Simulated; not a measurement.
# BiB: how the settings move a single-point run, part 2 of 2

Question: which choices in the input matter for BiB? The cell is built on a prototype (CsCl type) and needn't be the phase found in nature.

Reference level DFT, PBE, plane waves, PAW.

**6. Variant: pseudopotentials.kind nc**

File input.yaml:

```yaml
crystal:
  lattice:
    - [3.3701289731, 0.0, 0.0]
    - [0.0, 3.3701289731, 0.0]
    - [0.0, 0.0, 3.3701289731]
  atoms:
    - { symbol: B, position: [0.0, 0.0, 0.0] }
    - { symbol: Bi, position: [0.5, 0.5, 0.5] }
kpoints:
  mp_grid: { grid: [6, 6, 6] }
hamiltonian:
  xc: pbe
  pseudopotentials: { kind: nc }
scf:
  occupations: { method: fermi_dirac, width: 0.02 }
  n_extra_bands: 4
output:
  forces: true
  stress: true
  eigenvalues: true
```

Run with:

```bash
$ dft run input.yaml --threads 4 --pin off --max-ram 3686MiB --backend cpu --events-out ev --progress --plain --runs-dir out
```

What it wrote:

```text
Warning: RAYON_NUM_THREADS=4 ignored (pool sized by the plan → 4); use --threads N
scf.n_extra_bands = 4 over 9 filled bands (N_el = 18.0): the run solves 13 bands
Engine: dft, x86_64-unknown-linux-gnu
Pseudopotentials: kind: nc
Pseudopotential: B, nc, valence charge 3, recommended cutoff 1116 eV (normal), B.nc.paw
Pseudopotential: Bi, nc, valence charge 15, recommended cutoff 897.975746 eV (normal), Bi.nc.paw
Functional definition: PBE
  parameter kappa = 0.804
  parameter beta = 0.06672455060314922
  exchange = pbe_x(kappa = kappa, mu = beta*pi^2/3)
  correlation = pbe_c(beta = beta)
Crystal: 2 atoms, lattice volume = 38.277 Å³
Basis set: ecut = 1116 eV, 3239 PW (Γ), exchange–correlation on 80×80×80 points (8 copies of the dense FFT grid, shifted against one another)
Bands: 13, of which v1, the nominal top of the filled ones, is band 9 counted from 1 (8 counted from 0)
Symmetry: 48 space group operations
Space group: Pm-3m (ITA 221), of the structure as read, at distance tolerance 3.4e-5 Å
k-points: 20 of 216
Non-local potential: B, projectors of the file, l = 0: 2, l = 1: 2
Non-local potential: Bi, projectors of the file, l = 0: 3, l = 1: 3, l = 2: 2, l = 3: 1
Initial density: superposition of atomic densities (chi_scale 0.1, normalization cell, long waves kept (reshape's long-wave potential 0.00 eV rms))
Initial wavefunctions: pseudopotential atomic-orbital guess
Functional: x = pbe(κ = 0.804, μ = 0.2195149727645171), c = pbe(β = 0.06672455060314922)
SCF iter   1: F=—  HF=-2637.844617 eV  |F-HF|=—  |Δ(HF+E_count)|=         —  Δρ=2.99e-2  dr2=8.16e-1  ethr=3.10e-3  ⟨swp⟩=13.8  Hψ=2982  notcnv=0
preconditioner: auto → none  [insulator: Δε(μ)=0.054 eV  Ē_g=18.010 eV  σ=0.020 eV  W_gap=0.59  n_scr=6 (ndim 8)  ℏωp=25.5 eV  f_vac=0.000  D(μ)=2.66/eV (n_scr^D=26)  ε∞_Penn≈3.0]
SCF iter   2: F=—  HF=-2637.665622 eV  |F-HF|=—  |Δ(HF+E_count)|=   1.79e-1  Δρ=1.45e-2  dr2=1.35e-1  ethr=3.10e-3  ⟨swp⟩=6.2  Hψ=866  notcnv=0  defer=5
SCF iter   3: F=—  HF=-2637.629793 eV  |F-HF|=—  |Δ(HF+E_count)|=   3.58e-2  Δρ=4.82e-3  dr2=5.72e-3  ethr=7.51e-4  ⟨swp⟩=5.6  Hψ=739  notcnv=0  defer=5
SCF iter   4: F=—  HF=-2637.631253 eV  |F-HF|=—  |Δ(HF+E_count)|=   1.46e-3  Δρ=2.41e-3  dr2=2.78e-3  ethr=3.18e-5  ⟨swp⟩=5.8  Hψ=950  notcnv=0  defer=5
SCF iter   5: F=—  HF=-2637.630280 eV  |F-HF|=—  |Δ(HF+E_count)|=   9.74e-4  Δρ=7.21e-4  dr2=2.59e-4  ethr=1.55e-5  ⟨swp⟩=5.0  Hψ=725  notcnv=0  defer=5
SCF iter   6: F=—  HF=-2637.630165 eV  |F-HF|=—  |Δ(HF+E_count)|=   1.14e-4  Δρ=4.74e-5  dr2=3.17e-7  ethr=1.44e-6  ⟨swp⟩=4.7  Hψ=822  notcnv=0  defer=5
SCF iter   7: F=—  HF=-2637.630147 eV  |F-HF|=—  |Δ(HF+E_count)|=   1.85e-5  Δρ=1.35e-5  dr2=9.66e-8  ethr=5.56e-10  ⟨swp⟩=17.0  Hψ=2527  notcnv=0
SCF iter   8: F=-2637.630147 eV  HF=-2637.630147 eV  |F-HF|=5.00e-11  |Δ(HF+E_count)|=   2.95e-8  Δρ=4.99e-7  dr2=1.03e-10  ethr=5.37e-10  ⟨swp⟩=7.0  Hψ=1692  notcnv=0
SCF 1 converged in 8 iterations: F = -2637.630147 eV  dr2 = 1.03e-10
SCF converged after 8 iterations
Free energy (F): -2637.630147 eV
Harris-Foulkes:  -2637.630147 eV  (|F-HF|=5.00e-11)
Internal energy: -2637.627477 eV  (E = F + TS)
E sigma→0 (E₀):  -2637.628812 eV
Entropy (-TS):   -0.002670 eV (-1.335 meV/atom)
Fermi energy:    11.333728 eV
--- Per-component energies (eV) ---
  E_band       = -64.095335
  E_kinetic    = 1161.047753
  E_local      = -1247.504585  (includes V_loc(G=0)·N_el)
  E_nonlocal   = -455.871935
  E_hartree    = 433.827508
  E_xc         = -956.544617
  E_vxc        = -389.421936  (∫ρ·V_xc dr)
  E_ewald      = -1572.581602
  E_smearing   = -0.002670  (= −TS)
  E_closure    = 0.000000  (closes the sum)
  Σ components = -2637.630147   (vs F -2637.630147, Δ=0.00e0)
--- Forces (eV/Å), atoms counted from 1 ---
  atom   1  B     -0.00000000    -0.00000000     0.00000000
  atom   2  Bi     0.00000000    -0.00000000    -0.00000000
  max |Σ_I F_I| component: 1.62e-27 eV/Å
--- Stress (GPa, compression-positive) ---
       -0.371846      -0.000000       0.000000
       -0.000000      -0.371846       0.000000
        0.000000       0.000000      -0.371846
  P = ⅓ Tr σ = -0.3718 GPa (-3.718 kbar)
--- Band table (eV; the first three rows and the last of 20) ---
  k-point 0: bands = ["-11.5277", "-11.5277", "-11.2834", "-11.2834", "-11.2834", "-2.3153", "9.0280", "10.9923", "10.9923", "10.9923", "17.3722", "17.3722", "19.2721"]
  k-point 1: bands = ["-11.5251", "-11.4786", "-11.2996", "-11.2996", "-11.2820", "-1.9745", "7.3355", "11.3777", "11.3777", "11.4670", "17.4868", "17.6388", "18.4777"]
  k-point 2: bands = ["-11.5199", "-11.3804", "-11.3319", "-11.3319", "-11.2791", "-1.0326", "4.7063", "12.3291", "12.4674", "12.4674", "15.5769", "16.5867", "16.5867"]
  k-point 19: bands = ["-11.4209", "-11.4209", "-11.4209", "-11.2043", "-11.2043", "3.2787", "7.5881", "9.4823", "9.4823", "9.4823", "10.5183", "10.5183", "10.5183"]
```

Wall time 7.2 s (4 threads of an x86-64 CPU, shared host); peak memory 0.36 GiB.

Total energies don't compare across a change of potentials; pressure, gap, moments and forces, where computed, barely move. The two sets of potentials agree on what can be compared.

**7. Comparison**

This closing draws on all 2 parts.

```csv
run,ending,energy change,pressure (GPa),gap (eV),force (eV/Å),cycles,time
reference,converged,0,-0.5,0.00,0.00,6,4.5 s
1: mixing.ndim 1,converged,0.0 meV/atom,-0.5,0.00,0.00,14,4.9 s
"2: occupations.method methfessel_paxton, occupations.width 0.05",converged,0.0 meV/atom (σ→0),-0.4,0.00,0.00,5,3.3 s
3: ecutwfc 500,converged,-1.2 meV/atom,-0.5,0.00,0.00,6,4 s
4: pseudopotentials.kind nc,converged,not comparable,-0.4,0.00,0.00,8,7.2 s
```

Times don't compare one to one where runs were asked for different outputs or read a saved state (see the inputs); cycles may leave out searches for a lower state.

Residual by cycle in the longest SCF loop of each run; runs are numbered as in the table. The quantity is the density residual dr2, in eV.

```csv
cycle,reference,run 1,run 2,run 3,run 4
1,8.5e-4,8.5e-4,9.9e-4,8.2e-4,0.816
2,1.1e-4,1.5e-4,1.3e-4,1.2e-4,0.135
3,1.5e-5,5.6e-5,1.5e-5,1.9e-5,0.00572
5,3.1e-9,7.3e-6,8.4e-9,2.1e-9,2.6e-4
6,9.1e-11,2.7e-6,-,3.0e-11,3.2e-7
7,-,9.7e-7,-,-,9.7e-8
8,-,3.6e-7,-,-,1.0e-10
9,-,1.3e-7,-,-,-
10,-,4.9e-8,-,-,-
12,-,6.8e-9,-,-,-
13,-,2.6e-9,-,-,-
14,-,9.6e-10,-,-,-
```

**Reading.** The pressure spans -0.5 to -0.4 GPa over the reference and the converged variants. Of the variants the dearest is «pseudopotentials.kind nc» (7.2 s), the cheapest «occupations.method methfessel_paxton, occupations.width 0.05» (3.3 s), on a shared host.
